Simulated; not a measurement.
# Sr2PbI4: one candidate of a structure search, part 3 of 4

The task: take a trial cell of Sr2PbI4 to zero force and stress.

DFT PBE+D3(BJ), scalar-relativistic, plane waves, PAW. The steps go on from the part before.

### 4 Full relaxation

The end of the coarse run is made exact in the group found at a tolerance of 0.06 Å and reduced to its primitive cell.

input.yaml

```yaml
crystal:
  lattice:
    - [4.007377511, 0.0, 0.0]
    - [0.0, 4.007377511, 0.0]
    - [0.0, 0.0, 16.4439942122]
  atoms:
    - { symbol: Sr, position: [0.5, 0.0, 0.7014423865] }
    - { symbol: Sr, position: [0.0, 0.5, 0.2985576135] }
    - { symbol: Pb, position: [0.5, 0.5, 0.0] }
    - { symbol: I, position: [0.0, 0.5, 0.5906003945] }
    - { symbol: I, position: [0.0, 0.5, 0.8202603061] }
    - { symbol: I, position: [0.5, 0.0, 0.1797396939] }
    - { symbol: I, position: [0.5, 0.0, 0.4093996055] }
basis:
  ecutwfc: 420
kpoints:
  mp_grid: { grid: [10, 10, 4] }
hamiltonian:
  xc: pbe
  dispersion: d3bj
scf:
  occupations: { method: gaussian, width: 0.1 }
output:
  forces: true
  stress: true
  eigenvalues: true
  write_density: true
  write_potential: true
  elf: true
  volumetric_format: npy
relax:
  adjacent_minimum: "off"
  f_tol: 0.01
  max_steps: 80
  cell: { stress_tol: 0.05 }
```

On the command line:

```sh
$ dft run input.yaml --threads 1 --pin off --max-ram 2560MiB --backend cpu --events-out ev --progress --plain --runs-dir out
```

Output:

```text
Warning: RAYON_NUM_THREADS=1 ignored (pool sized by the plan → 1); use --threads N
Engine: dft, x86_64-unknown-linux-gnu
Pseudopotentials: kind: paw
Pseudopotential: Sr, paw, valence charge 10, recommended cutoff 420 eV (normal), Sr.paw
Pseudopotential: Pb, paw, valence charge 14, recommended cutoff 420 eV (normal), Pb.paw
Pseudopotential: I, paw, valence charge 17, recommended cutoff 420 eV (normal), I.paw
Functional definition: PBE
  parameter kappa = 0.804
  parameter beta = 0.06672455060314922
  exchange = pbe_x(kappa = kappa, mu = beta*pi^2/3)
  correlation = pbe_c(beta = beta)
Crystal: 7 atoms, lattice volume = 264.075 Å³
Basis set: ecut = 420 eV, 5183 PW (Γ), exchange–correlation on 54×54×240 points (8 copies of the dense FFT grid, shifted against one another)
Bands: 62, of which v1, the nominal top of the filled ones, is band 51 counted from 1 (50 counted from 0)
Symmetry: 8 space group operations
Space group: P-4m2 (ITA 115), of the structure as read, at distance tolerance 6.4e-5 Å
k-points: 63 of 400 (time reversal used)
Non-local potential: Sr, projectors of the file, l = 0: 3, l = 1: 2, l = 2: 2
Non-local potential: Pb, projectors of the file, l = 0: 2, l = 1: 2, l = 2: 2, l = 3: 2
Non-local potential: I, projectors of the file, l = 0: 2, l = 1: 2, l = 2: 2, l = 3: 2
PAW form: soft (Blöchl's): semilocal exchange-correlation on the pseudo side does not see the compensation charge
PAW one-centre angular grid: Sr, 110 points (default); XC on 64 Gauss nodes
PAW one-centre angular grid: Pb, 590 points (default); XC on 64 Gauss nodes
PAW one-centre angular grid: I, 590 points (default); XC on 64 Gauss nodes
Initial density: superposition of atomic densities (neutral atoms: chi_scale 0, normalization atom), corrected by the library's trained network
Initial wavefunctions: pseudopotential atomic-orbital guess
Functional: x = pbe(κ = 0.804, μ = 0.2195149727645171), c = pbe(β = 0.06672455060314922)
SCF iter   1: F=—  HF=-49056.687547 eV  |F-HF|=—  |Δ(HF+E_count)|=         —  Δρ=2.52e-3  dr2=2.01e-1  ethr=1.77e-3  ⟨swp⟩=13.0  Hψ=21864  notcnv=0  defer=1
preconditioner: auto → LDOS  [metal: Δε(μ)=0.002 eV  Ē_g=6.417 eV  σ=0.100 eV  W_gap=0.01  n_scr=60 (ndim 8)  ℏωp=12.1 eV  f_vac=0.038  D(μ)=2.41/eV (n_scr^D=6)  β→1.0]
SCF iter   2: F=—  HF=-49056.679553 eV  |F-HF|=—  |Δ(HF+E_count)|=   7.99e-3  Δρ=2.19e-3  dr2=3.08e-2  ethr=1.97e-4  ⟨swp⟩=3.1  Hψ=6882  notcnv=0  defer=180
SCF iter   3: F=—  HF=-49056.673474 eV  |F-HF|=—  |Δ(HF+E_count)|=   6.08e-3  Δρ=8.72e-4  dr2=8.65e-3  ethr=3.02e-5  ⟨swp⟩=2.0  Hψ=6999  notcnv=0  defer=180
SCF iter   4: F=—  HF=-49056.672576 eV  |F-HF|=—  |Δ(HF+E_count)|=   8.99e-4  Δρ=2.19e-4  dr2=9.44e-4  ethr=8.48e-6  ⟨swp⟩=2.4  Hψ=5967  notcnv=0  defer=180
SCF iter   5: F=—  HF=-49056.672526 eV  |F-HF|=—  |Δ(HF+E_count)|=   4.94e-5  Δρ=8.62e-5  dr2=5.39e-5  ethr=9.25e-7  ⟨swp⟩=2.1  Hψ=4583  notcnv=0  defer=180
SCF iter   6: F=—  HF=-49056.672687 eV  |F-HF|=—  |Δ(HF+E_count)|=   1.61e-4  Δρ=2.93e-5  dr2=3.47e-6  ethr=5.29e-8  ⟨swp⟩=2.0  Hψ=6501  notcnv=0  defer=95
SCF iter   7: F=—  HF=-49056.672689 eV  |F-HF|=—  |Δ(HF+E_count)|=   1.77e-6  Δρ=1.03e-5  dr2=4.92e-7  ethr=3.40e-9  ⟨swp⟩=2.4  Hψ=5759  notcnv=0  defer=95
SCF iter   8: F=-49056.672689 eV  HF=-49056.672689 eV  |F-HF|=1.90e-8  |Δ(HF+E_count)|=   3.56e-7  Δρ=2.56e-6  dr2=2.13e-8  ethr=9.80e-11  ⟨swp⟩=19.5  Hψ=34160  notcnv=0
SCF 1 converged in 8 iterations: F = -49056.672689 eV  dr2 = 2.13e-8
relax step   1: F+E_penalty+E_count = -49056.67268906 eV  Δ(F+E_penalty+E_count) = +0.000e0 eV  max|allowed force component| = 5.816e-2 eV/Å  Δτ_max = 0.0000 Å  P = -0.021 GPa  Ω = 264.075 Å³  (8 SCF iters, dr2 threshold 1.00e-7 eV, accepted)
Crystal: 7 atoms, lattice volume = 263.744 Å³
Initial density: handed on by an earlier stage of this run
Initial wavefunctions: those handed on with the density
iter 1 solved again at ethr=9.03e-6 eV; its pass at ethr=3.10e-3 eV (dr2=9.21e-3 eV) is discarded
SCF iter   1: F=—  HF=-49056.682937 eV  |F-HF|=—  |Δ(HF+E_count)|=         —  Δρ=1.03e-3  dr2=8.60e-3  ethr=9.03e-6  ⟨swp⟩=2.2  Hψ=23154  notcnv=0
preconditioner: auto → LDOS  [metal: Δε(μ)=0.005 eV  Ē_g=6.440 eV  σ=0.100 eV  W_gap=0.03  n_scr=60 (ndim 8)  ℏωp=12.1 eV  f_vac=0.035  D(μ)=2.72/eV (n_scr^D=6)  β→1.0]
SCF iter   2: F=—  HF=-49056.682933 eV  |F-HF|=—  |Δ(HF+E_count)|=   3.38e-6  Δρ=9.93e-4  dr2=7.20e-3  ethr=8.43e-6  ⟨swp⟩=2.4  Hψ=6502  notcnv=0
SCF iter   3: F=—  HF=-49056.681181 eV  |F-HF|=—  |Δ(HF+E_count)|=   1.75e-3  Δρ=2.22e-4  dr2=3.63e-4  ethr=7.06e-6  ⟨swp⟩=2.0  Hψ=6448  notcnv=0
SCF iter   4: F=—  HF=-49056.681278 eV  |F-HF|=—  |Δ(HF+E_count)|=   9.74e-5  Δρ=5.20e-5  dr2=2.32e-5  ethr=3.56e-7  ⟨swp⟩=2.0  Hψ=6516  notcnv=0
SCF iter   5: F=—  HF=-49056.681278 eV  |F-HF|=—  |Δ(HF+E_count)|=   5.57e-7  Δρ=2.00e-5  dr2=2.79e-6  ethr=2.28e-8  ⟨swp⟩=2.1  Hψ=5720  notcnv=0
SCF iter   6: F=-49056.681279 eV  HF=-49056.681279 eV  |F-HF|=5.59e-8  |Δ(HF+E_count)|=   9.14e-7  Δρ=5.85e-6  dr2=1.58e-7  ethr=6.25e-10  ⟨swp⟩=17.2  Hψ=34113  notcnv=0
the search or the solves at the SCF's close seem to have found levels that the self-consistency loop had missed (the run counts 1). By its estimate they hold under 1e-12 electrons; where the run keeps them, the occupations were computed again with them
SCF 2 converged in 6 iterations: F = -49056.681279 eV  dr2 = 1.58e-7
  Residual-converged pass: ⟨swp⟩=1.0  Hψ=4159  notcnv=0  max |occ|·‖R‖ = 7.0e-9 eV (tolerance 1.0e-8 eV)  dr2=1.58e-7  dr2_onsite=8.57e-9  max |Δocc| = 1.1e-10
relax step   2: F+E_penalty+E_count = -49056.68127875 eV  Δ(F+E_penalty+E_count) = -8.590e-3 eV  max|allowed force component| = 5.508e-2 eV/Å  Δτ_max = 0.0199 Å  P = -0.017 GPa  Ω = 263.744 Å³  energy of the carried Pulay correction = +2.775e-5 eV  (6 SCF iters, dr2 threshold 6.37e-7 eV, accepted)
Crystal: 7 atoms, lattice volume = 264.221 Å³
iter 1 solved again at ethr=1.67e-6 eV; its pass at ethr=3.10e-3 eV (dr2=1.71e-3 eV) is discarded
SCF iter   1: F=—  HF=-49056.683382 eV  |F-HF|=—  |Δ(HF+E_count)|=         —  Δρ=5.29e-4  dr2=1.41e-3  ethr=1.67e-6  ⟨swp⟩=3.0  Hψ=21705  notcnv=0
preconditioner: auto → LDOS  [metal: Δε(μ)=0.012 eV  Ē_g=6.451 eV  σ=0.100 eV  W_gap=0.06  n_scr=60 (ndim 8)  ℏωp=12.1 eV  f_vac=0.038  D(μ)=2.64/eV (n_scr^D=6)  β→1.0]
SCF iter   2: F=—  HF=-49056.683563 eV  |F-HF|=—  |Δ(HF+E_count)|=   1.81e-4  Δρ=4.99e-4  dr2=1.74e-3  ethr=1.38e-6  ⟨swp⟩=3.0  Hψ=7650  notcnv=0
SCF iter   3: F=—  HF=-49056.683134 eV  |F-HF|=—  |Δ(HF+E_count)|=   4.29e-4  Δρ=6.16e-5  dr2=1.05e-5  ethr=1.38e-6  ⟨swp⟩=2.0  Hψ=6448  notcnv=0
SCF iter   4: F=—  HF=-49056.683309 eV  |F-HF|=—  |Δ(HF+E_count)|=   1.75e-4  Δρ=2.37e-5  dr2=3.24e-6  ethr=1.03e-8  ⟨swp⟩=2.4  Hψ=7380  notcnv=0
SCF iter   5: F=—  HF=-49056.683309 eV  |F-HF|=—  |Δ(HF+E_count)|=   3.56e-8  Δρ=8.75e-6  dr2=3.70e-7  ethr=3.18e-9  ⟨swp⟩=2.0  Hψ=7134  notcnv=0
SCF iter   6: F=-49056.683309 eV  HF=-49056.683309 eV  |F-HF|=5.70e-9  |Δ(HF+E_count)|=   6.37e-8  Δρ=3.09e-6  dr2=3.44e-8  ethr=1.86e-10  ⟨swp⟩=14.6  Hψ=32150  notcnv=0
SCF 3 converged in 6 iterations: F = -49056.683309 eV  dr2 = 3.44e-8
relax step   3: F+E_penalty+E_count = -49056.68330929 eV  Δ(F+E_penalty+E_count) = -2.031e-3 eV  max|allowed force component| = 1.173e-2 eV/Å  Δτ_max = 0.0143 Å  P = +0.030 GPa  Ω = 264.221 Å³  energy of the carried Pulay correction = -1.222e-5 eV  (6 SCF iters, dr2 threshold 1.90e-7 eV, accepted)
Crystal: 7 atoms, lattice volume = 264.610 Å³
iter 1 solved again at ethr=9.88e-7 eV; its pass at ethr=3.10e-3 eV (dr2=1.01e-3 eV) is discarded
SCF iter   1: F=—  HF=-49056.683664 eV  |F-HF|=—  |Δ(HF+E_count)|=         —  Δρ=5.19e-4  dr2=1.12e-3  ethr=9.88e-7  ⟨swp⟩=3.6  Hψ=20683  notcnv=0
preconditioner: auto → LDOS  [metal: Δε(μ)=0.011 eV  Ē_g=6.450 eV  σ=0.100 eV  W_gap=0.06  n_scr=60 (ndim 8)  ℏωp=12.1 eV  f_vac=0.037  D(μ)=2.64/eV (n_scr^D=6)  β→1.0]
SCF iter   2: F=—  HF=-49056.683637 eV  |F-HF|=—  |Δ(HF+E_count)|=   2.70e-5  Δρ=4.36e-4  dr2=9.07e-4  ethr=9.88e-7  ⟨swp⟩=2.6  Hψ=7659  notcnv=0
SCF iter   3: F=—  HF=-49056.683371 eV  |F-HF|=—  |Δ(HF+E_count)|=   2.66e-4  Δρ=8.32e-5  dr2=5.26e-5  ethr=8.89e-7  ⟨swp⟩=2.0  Hψ=6448  notcnv=0
SCF iter   4: F=—  HF=-49056.683365 eV  |F-HF|=—  |Δ(HF+E_count)|=   5.52e-6  Δρ=2.09e-5  dr2=3.59e-6  ethr=5.16e-8  ⟨swp⟩=2.0  Hψ=6484  notcnv=0
SCF iter   5: F=—  HF=-49056.683522 eV  |F-HF|=—  |Δ(HF+E_count)|=   1.56e-4  Δρ=6.86e-6  dr2=4.22e-7  ethr=3.52e-9  ⟨swp⟩=2.1  Hψ=5710  notcnv=0
SCF iter   6: F=—  HF=-49056.683522 eV  |F-HF|=—  |Δ(HF+E_count)|=   4.84e-8  Δρ=3.98e-6  dr2=4.98e-8  ethr=4.13e-10  ⟨swp⟩=2.0  Hψ=7134  notcnv=0
SCF iter   7: F=-49056.683522 eV  HF=-49056.683522 eV  |F-HF|=4.37e-11  |Δ(HF+E_count)|=   3.86e-9  Δρ=8.70e-7  dr2=3.47e-9  ethr=8.43e-12  ⟨swp⟩=13.6  Hψ=29796  notcnv=0
SCF 4 converged in 7 iterations: F = -49056.683522 eV  dr2 = 3.47e-9
relax step   4: F+E_penalty+E_count = -49056.68352169 eV  Δ(F+E_penalty+E_count) = -2.124e-4 eV  max|allowed force component| = 9.668e-4 eV/Å  Δτ_max = 0.0111 Å  P = +0.014 GPa  Ω = 264.610 Å³  energy of the carried Pulay correction = -4.470e-5 eV  (7 SCF iters, dr2 threshold 8.60e-9 eV, accepted)
Initial wavefunctions: pseudopotential atomic-orbital guess (no wavefunctions were taken with the density)
iter 1 solved again at ethr=1.84e-6 eV; its pass at ethr=3.10e-3 eV (dr2=1.88e-3 eV) is discarded
SCF iter   1: F=—  HF=-49056.678400 eV  |F-HF|=—  |Δ(HF+E_count)|=         —  Δρ=2.73e-4  dr2=4.83e-6  ethr=1.84e-6  ⟨swp⟩=3.7  Hψ=31522  notcnv=0
eigensolver tolerance schedule: the retry pair's looser diagonalisation over-reported the residual by 388.30 of it (diagonalisation noise at 0.30 of the residual, at the tolerance the schedule requests for it); recorded, not acted on — ethr = c·dr2/N_el stays at c = 1.0e-1
preconditioner: auto → LDOS  [metal: Δε(μ)=0.015 eV  Ē_g=6.448 eV  σ=0.100 eV  W_gap=0.09  n_scr=60 (ndim 8)  ℏωp=12.1 eV  f_vac=0.037  D(μ)=2.60/eV (n_scr^D=6)  β→1.0]
SCF iter   2: F=—  HF=-49056.683561 eV  |F-HF|=—  |Δ(HF+E_count)|=   5.16e-3  Δρ=9.98e-6  dr2=8.53e-7  ethr=4.73e-9  ⟨swp⟩=3.3  Hψ=7645  notcnv=0
SCF iter   3: F=—  HF=-49056.683561 eV  |F-HF|=—  |Δ(HF+E_count)|=   1.56e-7  Δρ=5.87e-6  dr2=2.03e-7  ethr=8.36e-10  ⟨swp⟩=2.4  Hψ=6603  notcnv=0
SCF iter   4: F=—  HF=-49056.683561 eV  |F-HF|=—  |Δ(HF+E_count)|=   2.42e-7  Δρ=3.39e-6  dr2=7.42e-8  ethr=1.99e-10  ⟨swp⟩=2.0  Hψ=6623  notcnv=0
SCF iter   5: F=—  HF=-49056.683561 eV  |F-HF|=—  |Δ(HF+E_count)|=   4.52e-8  Δρ=1.26e-6  dr2=9.81e-9  ethr=7.28e-11  ⟨swp⟩=2.5  Hψ=6491  notcnv=0
SCF iter   6: F=—  HF=-49056.683561 eV  |F-HF|=—  |Δ(HF+E_count)|=  6.55e-11  Δρ=4.00e-7  dr2=1.13e-9  ethr=9.62e-12  ⟨swp⟩=3.0  Hψ=7493  notcnv=0
SCF iter   7: F=—  HF=-49056.683561 eV  |F-HF|=—  |Δ(HF+E_count)|=  3.57e-10  Δρ=1.32e-7  dr2=1.12e-10  ethr=1.10e-12  ⟨swp⟩=2.0  Hψ=4835  notcnv=0
SCF iter   8: F=-49056.683561 eV  HF=-49056.683561 eV  |F-HF|=7.28e-12  |Δ(HF+E_count)|=  1.46e-11  Δρ=4.53e-8  dr2=9.57e-12  ethr=1.00e-12  ⟨swp⟩=10.7  Hψ=22345  notcnv=0
SCF 5 converged in 8 iterations: F = -49056.683561 eV  dr2 = 9.57e-12
relax step   5: F+E_penalty+E_count = -49056.68356084 eV  Δ(F+E_penalty+E_count) = -3.915e-5 eV  max|allowed force component| = 9.491e-4 eV/Å  Δτ_max = 0.0000 Å  P = +0.014 GPa  Ω = 264.610 Å³  stress off target by 1.69e-2 GPa  SCF on the basis re-selected at this cell (its energy is not comparable with the rows above)  (8 SCF iters)
basis re-selected at this cell: Δ(F+E_penalty+E_count) = -3.915e-5 eV, ΔP = -0.000 GPa vs the last step (what re-selecting the basis moved, of the pressure what is left beyond the Pulay correction that the steps carried, after the strain that the cell walked since its last selection, with what the two solves' SCF thresholds leave and, on support functions, any second-order correction that the steps lacked; it is no measure of the basis error at this ecutwfc). This SCF's stress stands 1.69e-2 GPa from its target on what of the cell is left free (relax.cell.stress_tol is 5.00e-2 GPa) and its largest allowed force component is 9.49e-4 eV/Å (relax.f_tol is 1.00e-2 eV/Å): within both
SCF converged after 8 iterations
Free energy (F): -49056.683561 eV
Harris-Foulkes:  -49056.683561 eV  (|F-HF|=7.28e-12)
Internal energy: -49056.670534 eV  (E = F + TS)
E sigma→0 (E₀):  -49056.677048 eV
Entropy (-TS):   -0.013027 eV (-1.861 meV/atom)
Fermi energy:    8.648675 eV
--- Per-component energies (eV) ---
  E_band       = -1759.898370
  E_kinetic    = 1534.641970
  E_local      = -10777.567465  (includes V_loc(G=0)·N_el)
  E_nonlocal   = 390.807884
  E_hartree    = 5073.570835
  E_xc         = -1080.379719
  E_vxc        = -971.935385  (∫ρ·V_xc dr)
  E_paw        = -35060.312610  (= ΣΔE_a)
  E_vpaw       = -2082.987223  (= ΣTr[D̂ρ^β])
  E_aug_tail   = 0.000037  (compensation charges beyond the density's cutoff)
  E_ewald      = -9135.112230
  E_disp       = -2.319237  (pairwise vdW)
  E_smearing   = -0.013027  (= −TS)
  E_closure    = -0.000000  (closes the sum)
  Σ components = -49056.683561   (vs F -49056.683561, Δ=0.00e0)
--- Forces (eV/Å), atoms counted from 1 ---
  atom   1  Sr     0.00000000    -0.00000000     0.00069905
  atom   2  Sr     0.00000000     0.00000000    -0.00069905
  atom   3  Pb    -0.00000000    -0.00000000    -0.00000000
  atom   4  I      0.00000000    -0.00000000     0.00094908
  atom   5  I      0.00000000     0.00000000    -0.00042038
  atom   6  I      0.00000000    -0.00000000     0.00042038
  atom   7  I      0.00000000     0.00000000    -0.00094908
  max |Σ_I F_I| component: 2.30e-17 eV/Å
--- Stress (GPa, compression-positive) ---
        0.016862       0.000000      -0.000000
        0.000000       0.016862      -0.000000
       -0.000000      -0.000000       0.008778
  P = ⅓ Tr σ = 0.0142 GPa (0.142 kbar)
--- Band table (eV; the first three rows and the last of 63) ---
  k-point 0: bands = ["-37.8683", "-37.8683", "-37.8676", "-37.8676", "-37.8546", "-37.8546", "-37.8545", "-37.8545", "-37.8496", "-37.8496", "-37.6317", "-37.6315", "-37.6296", "-37.6295", "-37.6226", "-37.6226", "-37.6221", "-37.6221", "-37.6193", "-37.6193", "-28.4204", "-28.4204", "-10.5077", "-10.5057", "-10.3583", "-10.3583", "-10.3501", "-10.3501", "-8.9953", "-8.9014", "-8.9014", "-8.7786", "-8.7004", "-6.0020", "-5.9118", "-5.5893", "-5.3414", "-0.5321", "2.8825", "3.0038", "4.9594", "5.2634", "5.3163", "5.3163", "5.3632", "5.3632", "5.4204", "5.4204", "5.7400", "5.7400", "8.4063", "8.4126", "8.9364", "9.7693", "10.0084", "10.5139", "11.1338", "11.1338", "11.6869", "11.9966", "12.0482", "12.2480"]
  k-point 1: bands = ["-37.8683", "-37.8683", "-37.8676", "-37.8676", "-37.8546", "-37.8546", "-37.8545", "-37.8545", "-37.8496", "-37.8496", "-37.6317", "-37.6315", "-37.6296", "-37.6295", "-37.6226", "-37.6226", "-37.6221", "-37.6221", "-37.6193", "-37.6193", "-28.4204", "-28.4204", "-10.5077", "-10.5058", "-10.3583", "-10.3583", "-10.3501", "-10.3501", "-8.9953", "-8.9014", "-8.9014", "-8.7786", "-8.7004", "-5.9980", "-5.9182", "-5.5846", "-5.3437", "-0.5312", "2.7094", "3.2662", "4.6139", "5.3184", "5.3184", "5.3590", "5.3590", "5.4226", "5.4226", "5.5529", "5.7399", "5.7399", "8.3945", "8.4216", "8.8268", "9.7643", "10.0974", "10.6183", "11.1339", "11.1339", "11.4076", "11.9265", "12.2479", "12.2510"]
  k-point 2: bands = ["-37.8683", "-37.8683", "-37.8676", "-37.8675", "-37.8546", "-37.8546", "-37.8545", "-37.8545", "-37.8496", "-37.8496", "-37.6317", "-37.6315", "-37.6296", "-37.6295", "-37.6226", "-37.6226", "-37.6221", "-37.6221", "-37.6193", "-37.6193", "-28.4204", "-28.4204", "-10.5076", "-10.5058", "-10.3583", "-10.3583", "-10.3501", "-10.3501", "-8.9953", "-8.9014", "-8.9014", "-8.7786", "-8.7004", "-5.9934", "-5.9252", "-5.5800", "-5.3460", "-0.5303", "2.6307", "3.4694", "4.3586", "5.3209", "5.3209", "5.3547", "5.3547", "5.4246", "5.4246", "5.7189", "5.7398", "5.7398", "8.3846", "8.4277", "8.7292", "9.7643", "10.1488", "10.9233", "11.0036", "11.1339", "11.1339", "11.9306", "12.2479", "12.2510"]
  k-point 62: bands = ["-37.8686", "-37.8686", "-37.8664", "-37.8664", "-37.8552", "-37.8552", "-37.8549", "-37.8549", "-37.8475", "-37.8475", "-37.6323", "-37.6323", "-37.6271", "-37.6271", "-37.6231", "-37.6229", "-37.6225", "-37.6223", "-37.6184", "-37.6184", "-28.3943", "-28.3943", "-10.5596", "-10.5595", "-10.5519", "-10.5518", "-10.4002", "-10.4002", "-8.9577", "-8.9254", "-8.9254", "-8.7443", "-8.6654", "-5.3182", "-5.3182", "-4.9688", "-4.9688", "0.7710", "3.1961", "3.2964", "3.3820", "3.4821", "3.5436", "3.5973", "3.6792", "3.6792", "3.8880", "3.9006", "5.4359", "5.4359", "8.0622", "8.0622", "9.2735", "9.5199", "9.5199", "11.1558", "11.4138", "11.4346", "11.4645", "11.4645", "11.6748", "11.8728"]
--- Relaxed structure (4 steps of the walk, 4 accepted, 1 SCFs on fresh bases) ---
  F+E_penalty+E_count = -49056.68356084 eV   max|allowed force component| = 9.491e-4 eV/Å   (the final SCF, on the basis selected at the relaxed cell)
  cell:  # Å, volume = 264.6104 Å³
    - [3.977786129745746, 2.4059584802583607e-34, -7.819365060839671e-34]
    - [2.4059584802583607e-34, 3.977786129745746, 0.0]
    - [-3.20862193418459e-33, 0.0, 16.723379876970114]
  atoms:
    - { symbol: Sr, position: [0.49999999999999994, -3.430611709140319e-68, 0.7031496214457192] }
    - { symbol: Sr, position: [-7.981327846326789e-35, 0.49999999999999994, 0.29685037855428076] }
    - { symbol: Pb, position: [0.49999999999999994, 0.49999999999999994, 0.0] }
    - { symbol: I, position: [-6.6854348304178115e-34, 0.49999999999999994, 0.5919396837272092] }
    - { symbol: I, position: [2.3257417702737204e-34, 0.49999999999999994, 0.8202689256169223] }
    - { symbol: I, position: [0.49999999999999994, -8.768937783216239e-69, 0.17973107438307778] }
    - { symbol: I, position: [0.49999999999999994, -1.9908941942721437e-68, 0.40806031627279077] }
```

Wall time 18 min (1 thread of Intel Xeon at 2.50GHz (Skylake/Cascade Lake), shared host); peak memory 0.99 GiB.

Step by step:

| step | energy from step 1 (eV/cell) | largest force component (eV/Å) | pressure (GPa) | volume (Å³) |
| --- | --- | --- | --- | --- |
| 1 | 0.0000 | 0.0582 | -0.02 | 264.08 |
| 2 | -0.0086 | 0.0551 | -0.02 | 263.74 |
| 3 | -0.0106 | 0.0117 | 0.03 | 264.22 |
| 4 | -0.0108 | 0.0010 | 0.01 | 264.61 |
| 5 | -0.0109 | 0.0009 | 0.01 | 264.61 |

Step 1 is the start. Step 5 repeats the geometry before it on a plane-wave basis chosen anew for that cell, so its energy need not be comparable with the rows above.

|  | before | after | change |
| --- | --- | --- | --- |
| a (Å) | 4.007 | 3.978 | -0.7 % |
| b (Å) | 4.007 | 3.978 | -0.7 % |
| c (Å) | 16.444 | 16.723 | +1.7 % |
| volume (Å³/atom) | 37.73 | 37.80 | +0.2 % |
| shortest distance (Å) | 3.369 | 3.372 | +0.1 % |
| space group (0.01 Å) | P-4m2 | P-4m2 | same |

Forces and stress were held to the start's 8 operations: a distortion of lower symmetry was not tested.

Density in a lattice plane of the grid's cell (edges 3.98 and 16.72 Å, at 0.500 of the third edge), which holds Sr and Pb and I.

Ten even steps from '0' (0.01 e/Å³) to '9' (17.60 e/Å³):
```
000000
000000
400000
700000
000000
000000
000000
910001
100000
000000
000000
000000
000000
010001
000000
000000
000000
000000
000000
001510
```
Columns run along the first of these edges and rows up along the second, over one cell in 6 and 20 even steps from the bottom left corner. Atoms in the plane (fractional): Sr at (1.00, 0.30), Pb at (0.50, 0.00), I at (1.00, 0.59), I at (0.00, 0.82).

ELF in the same plane.

Ten even steps from ' ' (0.00) to '@' (0.85):
```
..::======::
%%**..  ..**
--####  ####
::**%%..%%**
##%%++..++%%
....      ..
##%%**..**%%
++++%%..%%++
**####  ####
%%++      ++
            
      ..    
@@++  ..  ++
  @@..  ..@@
@@##  ..  ##
      ..    
            
..          
============
--==--  --==
```
Columns run along the first of these edges and rows up along the second, over one cell in 6 and 20 even steps from the bottom left corner. Atoms in the plane (fractional): Sr at (1.00, 0.30), Pb at (0.50, 0.00), I at (1.00, 0.59), I at (0.00, 0.82).

Both are smooth fields of the valence electrons: close to the nuclei they are not physical.

The highest ELF values outside the cores: 0.82 beside I, off the lines to its neighbours, 1.3 Å from I.

(Continued in part 4 of 4.)
